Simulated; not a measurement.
# GaH₂+ (triplet): trial inputs and their diagnosis

2 inputs are run for GaH₂+ (triplet) as typed; the log has to tell whether the result can be used and what must change.

Computed with an electronic-structure code, Gaussian basis. Level: the settings change from run to run.

33 further runs of the same task are left out: 6 for a known fault of the program, 11 that didn't finish, 16 set aside as unsound or not needed.

### Step 1. What is computed

The geometry is a PBE0/def2-TZVP stationary point (not a proven minimum) of the parent state, kept for this charge and spin. No spin-orbit coupling is included. 

3 atoms, charge 1, spin multiplicity 3.

Atoms are counted from 1 here; the program's logs count them from 0.

Bond lengths: Ga1–H2 1.593 Å, Ga1–H3 1.593 Å. Angles: H2–Ga1–H3 120.5°.

Geometry (Å):

```
atom   x (Å)    y (Å)    z (Å)
 Ga1  0.0000  -0.0222   0.0000
  H2  0.0000   0.7688  -1.3831
  H3  0.0000   0.7688   1.3831
```

### Step 2. Attempt 1

in.yaml reads:

```yaml
crystal:
  periodic: [false, false, false]
  atoms:
    - {symbol: Ga, position_ang: [0.000000, -0.022229, 0.000000]}
    - {symbol: H, position_ang: [0.000000, 0.768845, -1.383112]}
    - {symbol: H, position_ang: [0.000000, 0.768845, 1.383112]}
basis:
  gaussian: {orbitals: cc-pVDZ}
total_charge: 1
correlation: {method: fic_mrcisd_q, electrons: valence, active_space: {window: {electrons: 4, orbitals: 4}}}
magnetization: {spin_polarized: true, initial_magnetization: 2}
```

On the command line:

```console
$ dft run in.yaml --threads 1 --pin off --events-out ev --progress --plain --max-ram 2393MiB
```

What it wrote:

```text
Error: invalid value for `correlation.active_space`: it starts from restricted Hartree–Fock orbitals; set hamiltonian.xc: hf without magnetization.spin_polarized
```

Wall time 0.03 s (1 thread of Arm Neoverse V1, shared host).

**Diagnosis.** The run was refused. An active space is asked on unrestricted orbitals. To mend it, drop spin_polarized: true.

### Step 3. Attempt 2

in.yaml reads:

```yaml
crystal:
  periodic: [false, false, false]
  atoms:
    - {symbol: Ga, position_ang: [0.000000, -0.022229, 0.000000]}
    - {symbol: H, position_ang: [0.000000, 0.768845, -1.383112]}
    - {symbol: H, position_ang: [0.000000, 0.768845, 1.383112]}
basis:
  gaussian: {orbitals: aug-cc-pVDZ}
total_charge: 1
magnetization: {spin_polarized: false, initial_magnetization: 3}
correlation: {method: mp2, electrons: valence}
```

The command is unchanged.

What it wrote:

```text
Error: a molecule whose nuclei and cores have a total charge of 33 cannot have a net charge of 1 together with 3 unpaired electrons
```

Wall time 0.03 s (1 thread of Arm Neoverse V1, shared host).

**Diagnosis.** The run was refused. The number of unpaired electrons doesn't fit the electron count. To mend it, make charge and initial_magnetization agree.

### Step 4. Summary

```
attempt                    level    ended                                                            cause    time
      1    MRCISD+Q(4,4)/cc-pVDZ  refused                an active space is asked on unrestricted orbitals  0.03 s
      2  MP2 on ROHF/aug-cc-pVDZ  refused  the number of unpaired electrons doesn't fit the electron count  0.03 s
```

2 refused.
